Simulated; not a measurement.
# NbCuS2 (NaFeO2 type): one cell, many starting occupations (series 2), part 3 of 4

DFT+U has many self-consistent solutions. How far apart do the states of NbCuS2 (NaFeO2 type) lie when only the starting occupations change? Cell and atoms stay fixed. This structure was made by substitution into a known type, so it needn't be the compound's stable form.

DFT PBE+U (U_eff = 8 eV on Nb d), plane waves, PAW.

**4. Random orbitals: single harmonics, second filling**

Input file input.yaml:

```yaml
crystal:
  lattice:
    - [1.83799371, 1.06116616, 6.67261853]
    - [-1.83799371, 1.06116616, 6.67261853]
    - [0.0, -2.12233232, 6.67261853]
  atoms:
    - { symbol: Cu, position: [0.5, 0.5, 0.5] }
    - { symbol: Nb, position: [0.0, 0.0, 0.0], spin: 0.3 }
    - { symbol: S, position: [0.2667, 0.2667, 0.2667] }
    - { symbol: S, position: [0.7333, 0.7333, 0.7333] }
basis:
  ecutwfc: 420
  ecutrho_ratio: 4
kpoints:
  mp_grid: { grid: [6, 6, 6] }
hamiltonian:
  xc: pbe
  hubbard:
    sites:
      - { site: 1, l: d, u_eff: 8.0, starting_ns: [{ spin: up, occupation_matrix: s1up }, { spin: down, occupation_matrix: s1down }] }
    occupation_matrices:
      s1up:
        matrix:
          - [0.02, 0.0, 0.0, 0.0, 0.0]
          - [0.0, 0.02, 0.0, 0.0, 0.0]
          - [0.0, 0.0, 0.02, 0.0, 0.0]
          - [0.0, 0.0, 0.0, 0.02, 0.0]
          - [0.0, 0.0, 0.0, 0.0, 0.97]
      s1down:
        matrix:
          - [0.97, 0.0, 0.0, 0.0, 0.0]
          - [0.0, 0.02, 0.0, 0.0, 0.0]
          - [0.0, 0.0, 0.02, 0.0, 0.0]
          - [0.0, 0.0, 0.0, 0.02, 0.0]
          - [0.0, 0.0, 0.0, 0.0, 0.02]
    ns_hold: until_converged
scf:
  occupations: { method: gaussian, width: 0.05 }
  lower_state_search: "off"
  max_iter: 150
output:
  forces: true
  stress: true
  eigenvalues: true
  populations: true
  hubbard: { sites: [{ site: 1, l: d }] }
magnetization:
  spin_polarized: true
```

The typed matrices put 0.97 on the chosen orbitals and 0.02 on the others, and are held until the SCF converges, then released.

Launch:

```sh
dft run input.yaml --threads 2 --pin off --max-ram 3072MiB --backend cpu --events-out ev --progress --plain --runs-dir out
```

What it wrote:

```text
Warning: crystal.symmetry: narrowed to the stabiliser of the occupation matrices — unitary ops 12 → 4; lowered by the specified shell (site 1, l: d); largest admitted image defect 8.9e-16, smallest excluded 7.1e-1 — at a splitting's scale: the group the occupation matrices' own texture admits
Warning: RAYON_NUM_THREADS=2 ignored (pool sized by the plan → 2); use --threads N
basis.fft_grid_basis auto: the FFT boxes are laid along the combinations [[1, 0, -1], [0, 1, -1], [0, 0, 1]] of the cell's own vectors, 3.676, 3.676 and 7.002 Å long. The dense box has 25×25×48 points. Along the cell's own vectors, as sized, it would have 48×48×48, 3.69 times as many. Of the 12 symmetry operations that the crystal satisfies within crystal.symmetry.tolerance (time reversal apart; of a slab, those that keep its plane) the dense box along the cell's own vectors carries 12, and the one as laid loses 8 of those. basis.fft_grid_basis: typed keeps the cell's own vectors: state it where this run's energies or levels are differenced outside the engine with another run's, or held beside a run that keeps those vectors.
Cu: projections on atomic orbitals take those of the free atom [Ne] 3s2 3p6 3d10 4s1, of charge +0.00 (hamiltonian.pseudopotentials.projection_atoms); the dataset's partial waves leave at most 2.0e-6 of an orbital's norm unspanned inside its sphere
Nb: projections on atomic orbitals take those of the free atom [Ar 3d10] 4s2 4p6 4d4 5s1, of charge +0.00 (hamiltonian.pseudopotentials.projection_atoms); the dataset's partial waves leave at most 4.9e-6 of an orbital's norm unspanned inside its sphere
S: projections on atomic orbitals take those of the free atom [Ne] 3s2 3p4, of charge +0.00 (hamiltonian.pseudopotentials.projection_atoms); the dataset's partial waves leave at most 1.6e-7 of an orbital's norm unspanned inside its sphere
Engine: dft, aarch64-unknown-linux-gnu
Pseudopotentials: kind: paw
Pseudopotential: Cu, paw, valence charge 19, recommended cutoff 420 eV (normal), Cu.paw
Pseudopotential: Nb, paw, valence charge 13, recommended cutoff 420 eV (normal), Nb.paw
Pseudopotential: S, paw, valence charge 6, recommended cutoff 420 eV (normal), S.paw
Functional definition: PBE
  parameter kappa = 0.804
  parameter beta = 0.06672455060314922
  exchange = pbe_x(kappa = kappa, mu = beta*pi^2/3)
  correlation = pbe_c(beta = beta)
Crystal: 4 atoms, lattice volume = 78.086 Å³
Basis set: ecut = 420 eV, 1529 PW (Γ), FFT grids on a1−a3, a2−a3, a3, exchange–correlation on 50×50×96 points (8 copies of the dense FFT grid, shifted against one another)
Bands: 27, of which v1, the nominal top of the filled ones, is band 22 counted from 1 (21 counted from 0)
Symmetry: 4 space group operations
k-points: 68 of 216
Non-local potential: Cu, projectors of the file, l = 0: 3, l = 1: 2, l = 2: 3, l = 3: 1
Non-local potential: Nb, projectors of the file, l = 0: 3, l = 1: 2, l = 2: 2, l = 3: 1
Non-local potential: S, projectors of the file, l = 0: 2, l = 1: 2, l = 2: 2
PAW form: soft (Blöchl's): semilocal exchange-correlation on the pseudo side does not see the compensation charge
PAW one-centre angular grid: Cu, 590 points (default); XC on 64 Gauss nodes
PAW one-centre angular grid: Nb, 590 points (default); XC on 64 Gauss nodes
PAW one-centre angular grid: S, 110 points (default); XC on 64 Gauss nodes
Initial density: superposition of atomic densities (chi_scale 0.1, normalization cell, long waves kept (reshape's long-wave potential 0.11 eV rms))
Starting moments: Σ|m| = 0.3 μB on 1 of 4 sites
Initial wavefunctions: pseudopotential atomic-orbital guess
Functional: x = pbe(κ = 0.804, μ = 0.2195149727645171), c = pbe(β = 0.06672455060314922)
SCF iter   1: F=—  HF=-12975.027982 eV  |F-HF|=—  |Δ(HF+E_count)|=         —  Δρ=4.68e-2 (↑4.68e-2 ↓4.29e-2)  dr2=6.53e0  dr2_m=4.09e-1  M=0.000 μB ∫|m|=1.115 μB  β_m=0.30  ethr=3.10e-3  ⟨swp⟩=5.9  Hψ=15719  notcnv=0
preconditioner: auto → Kerker (q_TF=auto, 2.480 Å⁻¹)  [metal: Δε(μ)=0.046 eV  Ē_g=7.434 eV  σ=0.050 eV  W_gap=0.42  n_scr=22 (ndim 8)  ℏωp=22.2 eV  f_vac=0.000  D(μ)=0.17/eV (n_scr^D=0)]
spin=Collinear: Kerker preconditioning applied to the charge; magnetization (m = ρ↑ − ρ↓) channel mixes plain (no charge-response kernel on spin).
SCF iter   2: F=—  HF=-12974.470640 eV  |F-HF|=—  |Δ(HF+E_count)|=   5.57e-1  Δρ=3.05e-2 (↑3.05e-2 ↓2.83e-2)  dr2=2.37e0  dr2_m=2.24e-1  M=0.000 μB ∫|m|=1.146 μB  β_m=0.30  ethr=3.10e-3  ⟨swp⟩=2.0  Hψ=6033  notcnv=0  defer=135
preconditioner: auto → Resta (q_TF=auto, 2.480 Å⁻¹)  ε∞=9.5  [insulator: Δε(μ)=0.744 eV  Ē_g=7.616 eV  σ=0.050 eV  W_gap=1.00  n_scr=22 (ndim 8)  ℏωp=22.2 eV  f_vac=0.000  D(μ)=0.00/eV (n_scr^D=0)  ε∞_Penn≈9.5]
spin=Collinear: Resta preconditioning applied to the charge; magnetization (m = ρ↑ − ρ↓) channel mixes plain (no charge-response kernel on spin).
SCF iter   3: F=—  HF=-12974.117116 eV  |F-HF|=—  |Δ(HF+E_count)|=   3.54e-1  Δρ=2.00e-2 (↑2.00e-2 ↓1.91e-2)  dr2=1.09e0  dr2_m=1.26e-1  M=0.000 μB ∫|m|=1.179 μB  β_m=0.30  ethr=3.10e-3  ⟨swp⟩=2.4  Hψ=7066  notcnv=0  defer=136
SCF iter   4: F=—  HF=-12973.987296 eV  |F-HF|=—  |Δ(HF+E_count)|=   1.30e-1  Δρ=1.14e-2 (↑1.08e-2 ↓1.14e-2)  dr2=1.11e-1  dr2_m=7.12e-2  M=0.000 μB ∫|m|=1.198 μB  β_m=0.30  ethr=2.48e-3  ⟨swp⟩=2.1  Hψ=5878  notcnv=0  defer=136
SCF iter   5: F=—  HF=-12974.028983 eV  |F-HF|=—  |Δ(HF+E_count)|=   4.17e-2  Δρ=8.70e-3 (↑8.70e-3 ↓8.50e-3)  dr2=3.98e-2  dr2_m=3.81e-2  M=0.000 μB ∫|m|=1.217 μB  β_m=0.30  ethr=2.52e-4  ⟨swp⟩=3.4  Hψ=7216  notcnv=0  defer=136
SCF iter   6: F=—  HF=-12974.048241 eV  |F-HF|=—  |Δ(HF+E_count)|=   1.93e-2  Δρ=5.74e-3 (↑5.74e-3 ↓5.67e-3)  dr2=8.85e-3  dr2_m=2.06e-2  M=0.000 μB ∫|m|=1.231 μB  β_m=0.30  ethr=9.05e-5  ⟨swp⟩=2.1  Hψ=5169  notcnv=0  defer=136
SCF iter   7: F=—  HF=-12974.060937 eV  |F-HF|=—  |Δ(HF+E_count)|=   1.27e-2  Δρ=4.05e-3 (↑4.01e-3 ↓4.05e-3)  dr2=8.56e-4  dr2_m=1.13e-2  M=0.000 μB ∫|m|=1.242 μB  β_m=0.30  ethr=2.01e-5  ⟨swp⟩=2.0  Hψ=6154  notcnv=0  defer=136
SCF iter   8: F=—  HF=-12974.068301 eV  |F-HF|=—  |Δ(HF+E_count)|=   7.36e-3  Δρ=2.95e-3 (↑2.93e-3 ↓2.95e-3)  dr2=1.67e-4  dr2_m=6.13e-3  M=0.000 μB ∫|m|=1.250 μB  β_m=0.30  ethr=1.95e-6  ⟨swp⟩=2.0  Hψ=6462  notcnv=0  defer=133
Mixer restart at iter 8: flushing history
spin-set hold released at iteration 8 (site moments contracting): the magnetisation degrees of freedom join the quasi-Newton model from the next iteration; the mixer history was flushed
SCF iter   9: F=—  HF=-12974.072497 eV  |F-HF|=—  |Δ(HF+E_count)|=   4.20e-3  Δρ=2.17e-3 (↑2.15e-3 ↓2.17e-3)  dr2=1.21e-4  dr2_m=3.30e-3  M=0.000 μB ∫|m|=1.256 μB  β_m=0.65  ethr=3.80e-7  ⟨swp⟩=2.1  Hψ=6041  notcnv=0  defer=133
[... 38 lines left out ...]
SCF iter  47: F=—  HF=-12975.770089 eV  |F-HF|=—  |Δ(HF+E_count)|=   5.46e-5  Δρ=1.53e-5 (↑2.66e-6 ↓1.53e-5)  dr2=1.06e-7  dr2_m=4.19e-8  M=0.000 μB ∫|m|=1.211 μB  β_m=0.57  ethr=1.34e-10  ⟨swp⟩=9.7  Hψ=20465  notcnv=0
SCF iter  48: F=—  HF=-12975.770122 eV  |F-HF|=—  |Δ(HF+E_count)|=   3.33e-5  Δρ=1.32e-5 (↑2.63e-6 ↓1.32e-5)  dr2=8.32e-8  dr2_m=3.08e-8  M=0.000 μB ∫|m|=1.211 μB  β_m=0.10  ethr=1.34e-10  ⟨swp⟩=9.0  Hψ=19432  notcnv=0
SCF iter  49: F=—  HF=-12975.770159 eV  |F-HF|=—  |Δ(HF+E_count)|=   3.69e-5  Δρ=1.26e-5 (↑7.38e-6 ↓1.26e-5)  dr2=1.69e-7  dr2_m=2.95e-8  M=0.000 μB ∫|m|=1.212 μB  β_m=0.12  ethr=1.34e-10  ⟨swp⟩=9.5  Hψ=19818  notcnv=0
SCF iter  50: F=—  HF=-12975.770189 eV  |F-HF|=—  |Δ(HF+E_count)|=   3.01e-5  Δρ=5.01e-5 (↑6.25e-6 ↓5.01e-5)  dr2=1.20e-6  dr2_m=4.45e-7  M=0.000 μB ∫|m|=1.214 μB  ethr=1.34e-10  ⟨swp⟩=4.0  Hψ=19431  notcnv=0
Mixer restart at iter 50: flushing history
iteration 50: the SCF's residuals had fallen too slowly under its mixing. It goes on by minimising its free energy, and can end on another state than longer mixing would; under `scf.algorithm: density_mixing` no SCF does so, but by `scf.convergence.dm_fallback`
SCF iter  51: F=—  HF=-12975.770197 eV  |F-HF|=—  |Δ(HF+E_count)|=   8.13e-6  Δρ=9.56e-6 (↑9.49e-6 ↓9.56e-6)  dr2=2.69e-7  dr2_m=1.33e-8  M=0.000 μB ∫|m|=1.214 μB  ethr=1.34e-10  ⟨swp⟩=2.5  Hψ=23629  notcnv=0
SCF iter  52: F=—  HF=-12975.770204 eV  |F-HF|=—  |Δ(HF+E_count)|=   6.95e-6  Δρ=1.88e-5 (↑1.88e-5 ↓1.42e-5)  dr2=4.23e-7  dr2_m=6.52e-8  M=0.000 μB ∫|m|=1.214 μB  ethr=1.34e-10  ⟨swp⟩=3.5  Hψ=15661  notcnv=0
SCF iter  53: F=—  HF=-12975.770213 eV  |F-HF|=—  |Δ(HF+E_count)|=   9.06e-6  Δρ=7.48e-6 (↑6.91e-6 ↓7.48e-6)  dr2=1.19e-7  dr2_m=1.23e-8  M=0.000 μB ∫|m|=1.216 μB  ethr=1.34e-10  ⟨swp⟩=3.7  Hψ=15421  notcnv=0
SCF iter  54: F=-12975.770213 eV  HF=-12975.770213 eV  |F-HF|=6.11e-9  |Δ(HF+E_count)|=   9.42e-9  Δρ=1.55e-6 (↑1.46e-6 ↓1.55e-6)  dr2=6.28e-9  dr2_m=1.52e-10  M=0.000 μB ∫|m|=1.216 μB  ethr=1.34e-10  ⟨swp⟩=2.0  Hψ=11411  notcnv=0
SCF iter  55: F=-12975.770213 eV  HF=-12975.770213 eV  |F-HF|=6.11e-9  |Δ(HF+E_count)|=  3.64e-12  Δρ=1.55e-6 (↑1.46e-6 ↓1.55e-6)  dr2=6.27e-9  dr2_m=1.52e-10  M=0.000 μB ∫|m|=1.216 μB  ethr=1.43e-11  ⟨swp⟩=1.6  Hψ=11947  notcnv=0
WARN: the net moment that the starting moments add up to was not kept: the SCF closed with a net magnetisation of 0.0e0 μB in size, at most 0.1 of the 0.3 μB that the starting moments add up to as vectors. Its absolute magnetisation is 1.3e0 μB, where they sum to 0.3 μB in size (1 site): that figure counts also what cancels out within the cell. The system's net moment may be that small; this SCF shows only that its start led to no larger one. To try another start: change the starting moments (crystal.atoms[].spin, magnetization.per_species, magnetization.initial_magnetization, or on a non-collinear deck that types none of these the spinor_matrix: blocks that start its atoms; where the total moment is fixed, keep their sum and leave initial_magnetization as it is; typed ones take the place of any that the run laid by itself, positive ones on a crystal's lanthanoids without a Hubbard term where scf.initial_density.shell_occupations: [] is typed); see also scf.mixing.spin_hold.
WARN: hamiltonian.hubbard: on 1 of 2 specified blocks the occupation matrix of this SCF's result fails the test of the specified filling. At site 1 ↑ (sites count from 0 in the list of atoms of the cell that this SCF solves) the least filled combination of the orbitals specified full has occupation 0.788, and the fullest combination of the orbitals specified empty has occupation 0.545; the filling counts as kept where the first is at least 0.75 and exceeds the second by more than 0.25. The state of this SCF's result may not hold the specified filling, though these bounds can also misjudge a state that does. This warning does not say which state is lower in energy, or whether the specified filling is a self-consistent state at all; see hamiltonian.hubbard.sites[].starting_ns, Limitations, and scf.initial_density.shell_occupations in the input reference
SCF 1 converged in 55 iterations: F = -12975.770213 eV  dr2 = 6.27e-9
SCF converged after 55 iterations
Stability not told: the lowest value that the SCF's own minimisation read on its close, 5.8e-2 (residual 1.7e-3), is positive but too near zero to vouch for directions that it does not look along: no lower mode is shown, and none is ruled out
Magnetization: 0.0000 μB (22.0000 up, 22.0000 down)
Absolute magnetization: 1.2925 μB (∫|ρ↑−ρ↓|, with the PAW one-centre terms)
Spin contamination: 0.9954 ħ² per cell (⟨S²⟩ above its minimum at these occupations)
Per-site moments (μB) at R_I (Å): [(-0.0028848667052648997, 1.203631727010887), (0.0006559143501155607, 1.0340073826874052), (0.004980048582088572, 1.0340073826874052), (0.004980048582088673, 1.0340073826874054)]
Free energy (F): -12975.770213 eV
Harris-Foulkes:  -12975.770213 eV  (|F-HF|=6.11e-9)
Internal energy: -12975.770213 eV  (E = F + TS)
E sigma→0 (E₀):  -12975.770213 eV
Fermi energy:    9.982047 eV
--- Per-component energies (eV) ---
  E_band       = -618.175454
  E_kinetic    = 912.157984
  E_local      = -6714.584510  (includes V_loc(G=0)·N_el)
  E_nonlocal   = 591.063757
  E_hartree    = 2852.789758
  E_xc         = -456.045519
  E_vxc        = -498.742058  (∫ρ·V_xc dr)
  E_hubbard    = 5.028196  (on-site DFT+U / exact-exchange correction)
  E_vhub       = -4.560514  (the Hubbard potential's part of the band-sum identity)
  E_paw        = -5958.647453  (= ΣΔE_a)
  E_vpaw       = -609.084315  (= ΣTr[D̂ρ^β])
  E_aug_tail   = 0.000291  (compensation charges beyond the density's cutoff)
  E_ewald      = -4207.532718
  E_smearing   = -0.000000  (= −TS)
  E_closure    = -0.000000  (closes the sum)
  Σ components = -12975.770213   (vs F -12975.770213, Δ=0.00e0)
--- Specified on-site occupations, and those of the state reported ---
  electrons in the specified blocks: 2.1000 specified, 3.6542 found
  site 1 (l=d) ↑: largest change of an orbital's occupation 0.6252; electrons 1.0500 specified, 1.8220 found; spectral distance 0.4642
  site 1 (l=d) ↓: largest change of an orbital's occupation 0.3239; electrons 1.0500 specified, 1.8323 found; spectral distance 0.4634
--- Forces (eV/Å), atoms counted from 1 ---
  atom   1  Cu    -0.00000000    -0.00000000     0.00000000
  atom   2  Nb     0.00000000     0.00000000     0.00000000
  atom   3  S     -0.00000000     0.11649903    -2.72104763
  atom   4  S      0.00000000    -0.11649903     2.72104763
  max |Σ_I F_I| component: 7.89e-30 eV/Å
--- Stress (GPa, compression-positive) ---
        8.767578      -0.000000      -0.000000
       -0.000000       9.769329      -0.480866
       -0.000000      -0.480865       3.494763
  P = ⅓ Tr σ = 7.3439 GPa (73.439 kbar)
--- Band table (eV; the first three rows and the last of 136) ---
  k-point 0 ↑: bands = ["-101.0856", "-58.5344", "-58.5196", "-58.5156", "-46.0084", "-22.3749", "-22.1869", "-21.6304", "-4.2483", "-2.7656", "3.9389", "4.1268", "6.0477", "7.0562", "7.7121", "8.3803", "8.3976", "8.4570", "8.5484", "8.5830", "8.6139", "8.6181", "10.5994", "12.3223", "13.8784", "13.9307", "14.1259"]
  k-point 1 ↑: bands = ["-101.0859", "-58.5343", "-58.5197", "-58.5157", "-46.0096", "-22.4121", "-22.1964", "-21.6215", "-3.9693", "-2.7276", "4.3381", "4.4695", "5.5683", "6.5544", "6.9965", "7.7369", "8.2970", "8.4288", "8.5945", "8.6288", "8.9973", "9.0844", "11.0493", "12.3318", "13.2212", "13.6402", "14.4559"]
  k-point 2 ↑: bands = ["-101.0866", "-58.5342", "-58.5198", "-58.5159", "-46.0048", "-22.4891", "-22.2146", "-21.6057", "-3.3137", "-2.7002", "4.9183", "5.2036", "5.3072", "5.6477", "6.0752", "7.1918", "7.9601", "8.4066", "8.7216", "8.7323", "9.0627", "9.0743", "11.3709", "12.1485", "13.5594", "14.1127", "14.8195"]
  k-point 67 ↓: bands = ["-101.0916", "-58.5367", "-58.5297", "-58.5166", "-46.0256", "-22.5640", "-21.8307", "-21.8011", "-4.2208", "-2.9324", "2.6539", "5.7104", "5.9315", "6.0273", "7.8598", "7.8871", "8.4362", "8.5402", "8.5800", "8.5841", "9.1604", "9.1905", "12.2929", "12.5030", "13.0572", "14.0520", "14.1388"]
Occupation matrices written to <dir>
--- Löwdin populations: 4 sites ---
  site symbol       q [e]    m [muB]
     0     Cu     18.4635    -0.0042
     1     Nb     12.2080    -0.0071
     2      S      6.5660     0.0063
     3      S      6.5660     0.0063
  spilling = 0.004465 (of n_electrons = 44.000000)
--- Occupation matrices: 1 shell (run DFT+U table (all-electron-ortho-atomic); ε = 1.03e-2) ---
  Nb1 d_4D: site group D3d (-3m)
  Nb1 d_4D up     Tr n = 1.8220  λ = 0.072 0.090 0.327 0.357 0.976  [z2 1.00 (T2g 1.00) A1g(1.00) | x2-y2 0.63 (T2g 1.00) Eg(1.00) | yz 0.63 (Eg 1.00) Eg(1.00) | xz 0.70 (Eg 1.00) Eg(1.00) | xy 0.70 (T2g 1.00) Eg(1.00)]
  Nb1 d_4D dn     Tr n = 1.8323  λ = 0.080 0.097 0.337 0.344 0.974  [xy 0.59 (T2g 0.99) Eg(1.00) | x2-y2 0.61 (T2g 1.00) Eg(0.99) | 2× yz 0.30 (Eg 0.99) Eg(1.00) | z2 0.99 (T2g 1.00) A1g(0.99)]
  specified occupation → Nb1 d_4D up: matrix, ‖Δ‖_F = 0.7565, Tr Δ = -0.7720, displaced = 0.6680, d_λ = 0.4642; orbital distance = 0.7789
  specified occupation → Nb1 d_4D dn: matrix, ‖Δ‖_F = 0.4766, Tr Δ = -0.7823, displaced = 0.4344, d_λ = 0.4634; orbital distance = 0.1249
  Tr n, λ and their labels are of the run-group-symmetrised matrices; stabiliser: 4 of 24 elements of G0×{1,Θ} (closed), max defect 1.1e-15 at τ = 2.2e-3
```

Run time: 3.3 min. Hardware: 2 threads of Arm Neoverse N1, shared host; peak memory 0.94 GiB.

It ends with a gap on the mesh of 1.24 eV, pressure 7.3 GPa, no moment over 0.05 μB in any sphere, largest force component 2.72 eV/Å, 4 symmetry operations imposed. The program reports that the typed filling wasn't kept.

How the shells are filled (orbitals counted by the eigenvalues of the occupation matrices):

```
         shell  channel  electrons  over 0.8  0.2 to 0.8  under 0.2
Nb 4d (atom 2)       up       1.82         1           2          2
Nb 4d (atom 2)     down       1.83         1           2          2
```

(Part 3 of 4 ends here.)
